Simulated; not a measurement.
# SnH2: the cell at several levels of theory, part 2 of 2

The system is fluorite SnH2, a generated structure that needn't be the ground state.

Plane waves. The steps go on from the part before.

**3. Relaxation with r2SCAN**

The cell of step 2 is the starting point.

input.yaml

```yaml
crystal:
  lattice:
    - [0.0, 2.6876771308, 2.6876771308]
    - [2.6876771308, 0.0, 2.6876771308]
    - [2.6876771308, 2.6876771308, 0.0]
  atoms:
    - { symbol: Sn, position: [0.0, 0.0, 0.0] }
    - { symbol: H, position: [0.25, 0.25, 0.25] }
    - { symbol: H, position: [0.75, 0.75, 0.75] }
kpoints:
  mp_grid: { grid: [8, 8, 8] }
hamiltonian:
  xc: r2scan
scf:
  occupations: { method: fermi_dirac, width: 0.02 }
relax:
  f_tol: 0.005
  cell: {}
```

Run with:

```sh
dft run input.yaml --threads 4 --pin off --max-ram 7372MiB --backend cpu --events-out ev --progress --plain --runs-dir out
```

The log of the run:

```text
Warning: RAYON_NUM_THREADS=4 ignored (pool sized by the plan → 4); use --threads N
Engine: dft, x86_64-unknown-linux-gnu
Pseudopotentials: kind: paw
Pseudopotential: Sn, paw, valence charge 14, recommended cutoff 500 eV (meta_gga), Sn.paw
Pseudopotential: H, paw, valence charge 1, recommended cutoff 500 eV (meta_gga), H.paw
Functional definition: r2SCAN
  parameter k0 = 0.174
  parameter k1 = 0.065
  parameter a1 = 4.9479
  exchange = r2scan_x(k0 = k0, k1 = k1, a1 = a1)
  correlation = r2scan_c
Crystal: 3 atoms, lattice volume = 38.829 Å³
Basis set: ecut = 500 eV, 965 PW (Γ), exchange–correlation on 120×120×120 points (64 copies of the dense FFT grid, shifted against one another)
Bands: 12, of which v1, the nominal top of the filled ones, is band 8 counted from 1 (7 counted from 0)
Symmetry: 48 space group operations
Space group: Fm-3m (ITA 225), of the structure as read, at distance tolerance 3.4e-5 Å
k-points: 29 of 512
Non-local potential: Sn, projectors of the file, l = 0: 2, l = 1: 2, l = 2: 2, l = 3: 2
Non-local potential: H, projectors of the file, l = 0: 2, l = 1: 1
PAW form: soft (Blöchl's): semilocal exchange-correlation on the pseudo side does not see the compensation charge
PAW frozen core: Sn, regenerated for the run's functional (the file was generated under x = pbe(κ = 0.804, μ = 0.2195149727645171), c = pbe(β = 0.06672455060314922))
PAW one-centre angular grid: Sn, 590 points (default); XC on 249 of its mesh's 2787 points in the sphere
PAW one-centre angular grid: H, 302 points (default); XC on 160 Gauss nodes
Initial density: superposition of atomic densities (neutral atoms: chi_scale 0, normalization atom), corrected by the library's trained network
Initial wavefunctions: pseudopotential atomic-orbital guess
Functional: x = r2scan, c = r2scan; τ floored in thin density (d = 2e-4 eV/Å³)
SCF iter   1: F=—  HF=-6068.734164 eV  |F-HF|=—  |Δ(HF+E_count)|=         —  Δρ=4.65e-3  dr2=4.87e-3  dr2_τ=1.37e-3  ethr=1.77e-3  ⟨swp⟩=5.7  Hψ=2020  notcnv=0
preconditioner: auto → none  [insulator: Δε(μ)=0.396 eV  Ē_g=20.965 eV  σ=0.020 eV  W_gap=0.85  n_scr=14 (ndim 8)  ℏωp=23.8 eV  f_vac=0.008  D(μ)=0.86/eV (n_scr^D=0)  ε∞_Penn≈2.3]
SCF iter   2: F=—  HF=-6068.751338 eV  |F-HF|=—  |Δ(HF+E_count)|=   1.72e-2  Δρ=2.22e-3  dr2=1.75e-3  dr2_τ=1.66e-5  ethr=3.04e-5  ⟨swp⟩=3.9  Hψ=998  notcnv=0  defer=4
SCF iter   3: F=—  HF=-6068.751362 eV  |F-HF|=—  |Δ(HF+E_count)|=   2.35e-5  Δρ=1.11e-3  dr2=4.45e-4  dr2_τ=3.68e-6  ethr=1.09e-5  ⟨swp⟩=2.0  Hψ=542  notcnv=0  defer=4
SCF iter   4: F=—  HF=-6068.751233 eV  |F-HF|=—  |Δ(HF+E_count)|=   1.28e-4  Δρ=3.13e-4  dr2=2.66e-5  dr2_τ=4.84e-7  ethr=2.78e-6  ⟨swp⟩=2.7  Hψ=550  notcnv=0  defer=4
SCF iter   5: F=—  HF=-6068.751226 eV  |F-HF|=—  |Δ(HF+E_count)|=   6.95e-6  Δρ=9.03e-5  dr2=1.56e-6  dr2_τ=6.73e-8  ethr=1.67e-7  ⟨swp⟩=1.4  Hψ=371  notcnv=0  defer=4
SCF iter   6: F=-6068.751227 eV  HF=-6068.751227 eV  |F-HF|=2.85e-9  |Δ(HF+E_count)|=   9.28e-8  Δρ=5.98e-6  dr2=1.12e-8  dr2_τ=1.46e-10  ethr=6.25e-10  ⟨swp⟩=3.3  Hψ=1327  notcnv=0
SCF 1 converged in 6 iterations: F = -6068.751227 eV  dr2 = 1.12e-8
relax step   1: F+E_penalty+E_count = -6068.75122652 eV  Δ(F+E_penalty+E_count) = +0.000e0 eV  max|allowed force component| = 9.637e-19 eV/Å  Δτ_max = 0.0000 Å  P = -1.901 GPa  Ω = 38.829 Å³  (6 SCF iters, dr2 threshold 1.00e-7 eV, accepted)
Crystal: 3 atoms, lattice volume = 36.174 Å³
Basis set: ecut = 500 eV, 941 PW (Γ), exchange–correlation on 120×120×120 points (64 copies of the dense FFT grid, shifted against one another)
Initial density: handed on by an earlier stage of this run
Initial wavefunctions: those handed on with the density
iter 1 solved again at ethr=1.21e-5 eV; its pass at ethr=3.10e-3 eV (dr2=1.94e-3 eV) is discarded
SCF iter   1: F=—  HF=-6068.699871 eV  |F-HF|=—  |Δ(HF+E_count)|=         —  Δρ=2.18e-3  dr2=1.96e-3  dr2_τ=1.16e-2  ethr=1.21e-5  ⟨swp⟩=1.8  Hψ=2773  notcnv=0
preconditioner: auto → none  [insulator: Δε(μ)=0.428 eV  Ē_g=21.237 eV  σ=0.020 eV  W_gap=0.82  n_scr=8 (ndim 8)  ℏωp=24.7 eV  f_vac=0.000  D(μ)=0.82/eV (n_scr^D=0)  ε∞_Penn≈2.4]
SCF iter   2: F=—  HF=-6068.752887 eV  |F-HF|=—  |Δ(HF+E_count)|=   5.30e-2  Δρ=2.16e-3  dr2=1.80e-3  dr2_τ=1.54e-5  ethr=1.21e-5  ⟨swp⟩=3.0  Hψ=800  notcnv=0
SCF iter   3: F=—  HF=-6068.752601 eV  |F-HF|=—  |Δ(HF+E_count)|=   2.86e-4  Δρ=2.46e-4  dr2=2.93e-5  dr2_τ=5.38e-7  ethr=1.12e-5  ⟨swp⟩=2.0  Hψ=515  notcnv=0
SCF iter   4: F=—  HF=-6068.752615 eV  |F-HF|=—  |Δ(HF+E_count)|=   1.43e-5  Δρ=3.47e-4  dr2=3.90e-5  dr2_τ=6.13e-7  ethr=1.83e-7  ⟨swp⟩=2.0  Hψ=576  notcnv=0
SCF iter   5: F=—  HF=-6068.752607 eV  |F-HF|=—  |Δ(HF+E_count)|=   7.84e-6  Δρ=1.53e-4  dr2=8.47e-6  dr2_τ=8.09e-8  ethr=1.83e-7  ⟨swp⟩=1.0  Hψ=348  notcnv=0
SCF iter   6: F=—  HF=-6068.752605 eV  |F-HF|=—  |Δ(HF+E_count)|=   1.91e-6  Δρ=4.84e-5  dr2=8.62e-7  dr2_τ=6.76e-9  ethr=5.29e-8  ⟨swp⟩=1.3  Hψ=369  notcnv=0
SCF iter   7: F=-6068.752605 eV  HF=-6068.752605 eV  |F-HF|=2.59e-8  |Δ(HF+E_count)|=   7.59e-8  Δρ=1.60e-5  dr2=9.48e-8  dr2_τ=6.44e-10  ethr=1.87e-9  ⟨swp⟩=4.4  Hψ=1018  notcnv=0
SCF 2 converged in 7 iterations: F = -6068.752605 eV  dr2 = 9.48e-8
relax step   2: F+E_penalty+E_count = -6068.75260539 eV  Δ(F+E_penalty+E_count) = -1.379e-3 eV  max|allowed force component| = 2.409e-18 eV/Å  Δτ_max = 0.0000 Å  P = +2.196 GPa  Ω = 36.174 Å³  energy of the carried Pulay correction = +3.526e-4 eV  (7 SCF iters, dr2 threshold 3.00e-7 eV, accepted)
Crystal: 3 atoms, lattice volume = 37.550 Å³
iter 1 solved again at ethr=4.41e-6 eV; its pass at ethr=3.10e-3 eV (dr2=7.06e-4 eV) is discarded
SCF iter   1: F=—  HF=-6068.744240 eV  |F-HF|=—  |Δ(HF+E_count)|=         —  Δρ=1.23e-3  dr2=7.08e-4  dr2_τ=3.45e-3  ethr=4.41e-6  ⟨swp⟩=2.0  Hψ=2808  notcnv=0
preconditioner: auto → none  [insulator: Δε(μ)=0.401 eV  Ē_g=21.077 eV  σ=0.020 eV  W_gap=0.81  n_scr=14 (ndim 8)  ℏωp=24.2 eV  f_vac=0.007  D(μ)=0.81/eV (n_scr^D=0)  ε∞_Penn≈2.3]
SCF iter   2: F=—  HF=-6068.760704 eV  |F-HF|=—  |Δ(HF+E_count)|=   1.65e-2  Δρ=1.31e-3  dr2=6.74e-4  dr2_τ=6.19e-6  ethr=4.41e-6  ⟨swp⟩=3.0  Hψ=749  notcnv=0
SCF iter   3: F=—  HF=-6068.760578 eV  |F-HF|=—  |Δ(HF+E_count)|=   1.26e-4  Δρ=1.46e-4  dr2=1.07e-5  dr2_τ=1.76e-7  ethr=4.21e-6  ⟨swp⟩=2.0  Hψ=454  notcnv=0
SCF iter   4: F=—  HF=-6068.760583 eV  |F-HF|=—  |Δ(HF+E_count)|=   5.47e-6  Δρ=8.65e-5  dr2=1.71e-6  dr2_τ=5.14e-8  ethr=6.67e-8  ⟨swp⟩=2.0  Hψ=576  notcnv=0
SCF iter   5: F=—  HF=-6068.760583 eV  |F-HF|=—  |Δ(HF+E_count)|=   5.13e-8  Δρ=6.81e-5  dr2=1.60e-6  dr2_τ=1.41e-8  ethr=1.87e-9  ⟨swp⟩=4.7  Hψ=1089  notcnv=0
SCF iter   6: F=—  HF=-6068.760583 eV  |F-HF|=—  |Δ(HF+E_count)|=   2.41e-7  Δρ=3.74e-5  dr2=5.13e-7  dr2_τ=3.60e-9  ethr=9.99e-9  ⟨swp⟩=1.0  Hψ=348  notcnv=0
SCF iter   7: F=-6068.760583 eV  HF=-6068.760583 eV  |F-HF|=1.31e-8  |Δ(HF+E_count)|=   8.02e-8  Δρ=1.08e-5  dr2=4.27e-8  dr2_τ=3.11e-10  ethr=1.87e-9  ⟨swp⟩=3.9  Hψ=996  notcnv=0
SCF 3 converged in 7 iterations: F = -6068.760583 eV  dr2 = 4.27e-8
relax step   3: F+E_penalty+E_count = -6068.76058312 eV  Δ(F+E_penalty+E_count) = -7.978e-3 eV  max|allowed force component| = 3.180e-18 eV/Å  Δτ_max = 0.0000 Å  P = -0.222 GPa  Ω = 37.550 Å³  energy of the carried Pulay correction = +1.668e-4 eV  (7 SCF iters, dr2 threshold 3.00e-7 eV, accepted)
Crystal: 3 atoms, lattice volume = 37.410 Å³
iter 1 solved again at ethr=5.99e-8 eV; its pass at ethr=3.10e-3 eV (dr2=9.59e-6 eV) is discarded
SCF iter   1: F=—  HF=-6068.760533 eV  |F-HF|=—  |Δ(HF+E_count)|=         —  Δρ=1.27e-4  dr2=7.21e-6  dr2_τ=3.39e-5  ethr=5.99e-8  ⟨swp⟩=2.1  Hψ=2557  notcnv=0
preconditioner: auto → none  [insulator: Δε(μ)=0.406 eV  Ē_g=21.092 eV  σ=0.020 eV  W_gap=0.82  n_scr=14 (ndim 8)  ℏωp=24.3 eV  f_vac=0.003  D(μ)=0.81/eV (n_scr^D=0)  ε∞_Penn≈2.3]
SCF iter   2: F=—  HF=-6068.760699 eV  |F-HF|=—  |Δ(HF+E_count)|=   1.65e-4  Δρ=1.29e-4  dr2=6.63e-6  dr2_τ=5.82e-8  ethr=4.50e-8  ⟨swp⟩=2.0  Hψ=577  notcnv=0
SCF iter   3: F=—  HF=-6068.760697 eV  |F-HF|=—  |Δ(HF+E_count)|=   1.17e-6  Δρ=1.60e-5  dr2=1.24e-7  dr2_τ=1.91e-9  ethr=7.70e-10  ⟨swp⟩=3.9  Hψ=1334  notcnv=0
SCF iter   4: F=-6068.760697 eV  HF=-6068.760698 eV  |F-HF|=2.57e-9  |Δ(HF+E_count)|=   5.11e-8  Δρ=8.13e-6  dr2=1.68e-8  dr2_τ=4.09e-10  ethr=7.70e-10  ⟨swp⟩=4.0  Hψ=999  notcnv=0
SCF 4 converged in 4 iterations: F = -6068.760697 eV  dr2 = 1.68e-8
relax step   4: F+E_penalty+E_count = -6068.76069750 eV  Δ(F+E_penalty+E_count) = -1.144e-4 eV  max|allowed force component| = 2.192e-18 eV/Å  Δτ_max = 0.0000 Å  P = +0.005 GPa  Ω = 37.410 Å³  energy of the carried Pulay correction = +1.855e-4 eV  (4 SCF iters, dr2 threshold 1.23e-7 eV, accepted)
Initial wavefunctions: pseudopotential atomic-orbital guess (no wavefunctions were taken with the density)
iter 1 solved again at ethr=1.48e-7 eV; its pass at ethr=3.10e-3 eV (dr2=2.36e-5 eV) is discarded
SCF iter   1: F=—  HF=-6068.760533 eV  |F-HF|=—  |Δ(HF+E_count)|=         —  Δρ=2.91e-5  dr2=4.49e-8  dr2_τ=6.29e-8  ethr=1.48e-7  ⟨swp⟩=2.8  Hψ=2900  notcnv=0
SCF iter   2: F=—  HF=-6068.760535 eV  |F-HF|=—  |Δ(HF+E_count)|=   2.08e-6  Δρ=1.44e-5  dr2=9.39e-9  dr2_τ=1.04e-8  ethr=2.81e-10  ⟨swp⟩=2.0  Hψ=576  notcnv=0
SCF iter   3: F=—  HF=-6068.760535 eV  |F-HF|=—  |Δ(HF+E_count)|=   7.92e-8  Δρ=1.59e-6  dr2=3.15e-10  dr2_τ=9.04e-11  ethr=5.87e-11  ⟨swp⟩=2.0  Hψ=431  notcnv=0
SCF iter   4: F=-6068.760535 eV  HF=-6068.760535 eV  |F-HF|=9.82e-11  |Δ(HF+E_count)|=  9.00e-10  Δρ=3.14e-7  dr2=4.11e-12  dr2_τ=5.13e-12  ethr=1.00e-12  ⟨swp⟩=6.0  Hψ=1444  notcnv=0
SCF 5 converged in 4 iterations: F = -6068.760535 eV  dr2 = 4.11e-12
relax step   5: F+E_penalty+E_count = -6068.76053525 eV  Δ(F+E_penalty+E_count) = +1.623e-4 eV  max|allowed force component| = 2.891e-18 eV/Å  Δτ_max = 0.0000 Å  P = +0.001 GPa  Ω = 37.410 Å³  stress off target by 5.97e-4 GPa  SCF on the basis re-selected at this cell (its energy is not comparable with the rows above)  (4 SCF iters)
basis re-selected at this cell: Δ(F+E_penalty+E_count) = +1.623e-4 eV, ΔP = -0.005 GPa vs the last step (what re-selecting the basis moved, of the pressure what is left beyond the Pulay correction that the steps carried, after the strain that the cell walked since its last selection, with what the two solves' SCF thresholds leave and, on support functions, any second-order correction that the steps lacked; it is no measure of the basis error at this ecutwfc). This SCF's stress stands 5.97e-4 GPa from its target on what of the cell is left free (relax.cell.stress_tol is 5.00e-2 GPa) and its largest allowed force component is 2.89e-18 eV/Å (relax.f_tol is 5.00e-3 eV/Å): within both
SCF converged after 4 iterations
Free energy (F): -6068.760535 eV
Harris-Foulkes:  -6068.760535 eV  (|F-HF|=9.82e-11)
Internal energy: -6068.759428 eV  (E = F + TS)
E sigma→0 (E₀):  -6068.759981 eV
Entropy (-TS):   -0.001108 eV (-0.369 meV/atom)
Fermi energy:    8.407763 eV
--- Per-component energies (eV) ---
  E_band       = -127.448656
  E_kinetic    = 211.343018
  E_local      = -983.947659  (includes V_loc(G=0)·N_el)
  E_nonlocal   = -30.644632
  E_hartree    = 579.030258
  E_xc         = -393.048676
  E_vxc        = -129.665242  (∫ρ·V_xc dr)
  E_paw        = -4157.251326  (= ΣΔE_a)
  E_vpaw       = -360.268523  (= ΣTr[D̂ρ^β])
  E_aug_tail   = -0.000764  (compensation charges beyond the density's cutoff)
  E_vtau       = 7.674634  (kinetic-family band-sum trace: ∫τ·v_τ [+ j·A + Jᵃ·Aᵃ] dr)
  E_ewald      = -1294.974966
  E_core_change = 0.735320  (= ΣΔE_core)
  E_smearing   = -0.001108  (= −TS)
  E_closure    = 0.000000  (closes the sum)
  Σ components = -6068.760535   (vs F -6068.760535, Δ=0.00e0)
--- Forces (eV/Å), atoms counted from 1 ---
  atom   1  Sn    -0.00000000     0.00000000     0.00000000
  atom   2  H      0.00000000    -0.00000000    -0.00000000
  atom   3  H     -0.00000000     0.00000000     0.00000000
  max |Σ_I F_I| component: 2.89e-19 eV/Å
--- Stress (GPa, compression-positive) ---
        0.000597       0.000000       0.000000
        0.000000       0.000597       0.000000
        0.000000      -0.000000       0.000597
  P = ⅓ Tr σ = 0.0006 GPa (0.006 kbar)
--- Relaxed structure (4 steps of the walk, 4 accepted, 1 SCFs on fresh bases) ---
  F+E_penalty+E_count = -6068.76053525 eV   max|allowed force component| = 2.891e-18 eV/Å   (the final SCF, on the basis selected at the relaxed cell)
  cell:  # Å, volume = 37.4095 Å³
    - [3.5667603977197263e-34, 2.6545080108932844, 2.6545080108932844]
    - [2.6545080108932844, -6.289599827798309e-34, 2.6545080108932844]
    - [2.6545080108932844, 2.6545080108932844, -6.846906169203448e-35]
  atoms:
    - { symbol: Sn, position: [4.246905715216521e-34, -6.2585487885245e-34, -2.769585894837284e-34] }
    - { symbol: H, position: [0.25, 0.25, 0.25] }
    - { symbol: H, position: [0.75, 0.75, 0.75] }
```

Wall time 5.7 s (4 threads of Intel Xeon Platinum 8259CL at 2.50GHz (Skylake/Cascade Lake), shared host); peak memory 0.51 GiB.

Ionic steps:

```tsv
step	energy change (meV/atom)	largest force (eV/Å)	pressure (GPa)	volume (Å³/atom)
1	0.0	0.0000	-1.90	12.943
2	-0.5	0.0000	2.20	12.058
3	-3.1	0.0000	-0.22	12.517
4	-3.2	0.0000	0.01	12.470
5	-3.1	0.0000	0.00	12.470
```

Step 5 solves the same cell on a plane-wave basis chosen anew, so the energy can jump there without a move.

The table lists every geometry solved, with passes on a fresh basis, whose energies don't compare exactly with the rows above.

```
                       before   after   change
                a (Å)   5.375   5.309  -1.23 %
     volume (Å³/atom)  12.943  12.470  -3.66 %
shortest distance (Å)   2.328   2.299  -1.23 %
          space group   Fm-3m   Fm-3m     same
```

**4. All levels compared**

What follows sums up all 2 parts.

| level | a (Å) | volume (Å³/atom) | space group | SCF geometries |
| --- | --- | --- | --- | --- |
| PBE | 5.375 | 12.943 | Fm-3m | 12 |
| r2SCAN | 5.309 | 12.470 | Fm-3m | 5 |

The first relaxation changed the volume by +96.4 % from the start. r2SCAN gives the smallest cell and PBE the largest; they differ by 3.8 % in volume, a mean of 1.2 % in length. The meshes differ: PBE 10×10×10, r2SCAN 8×8×8.
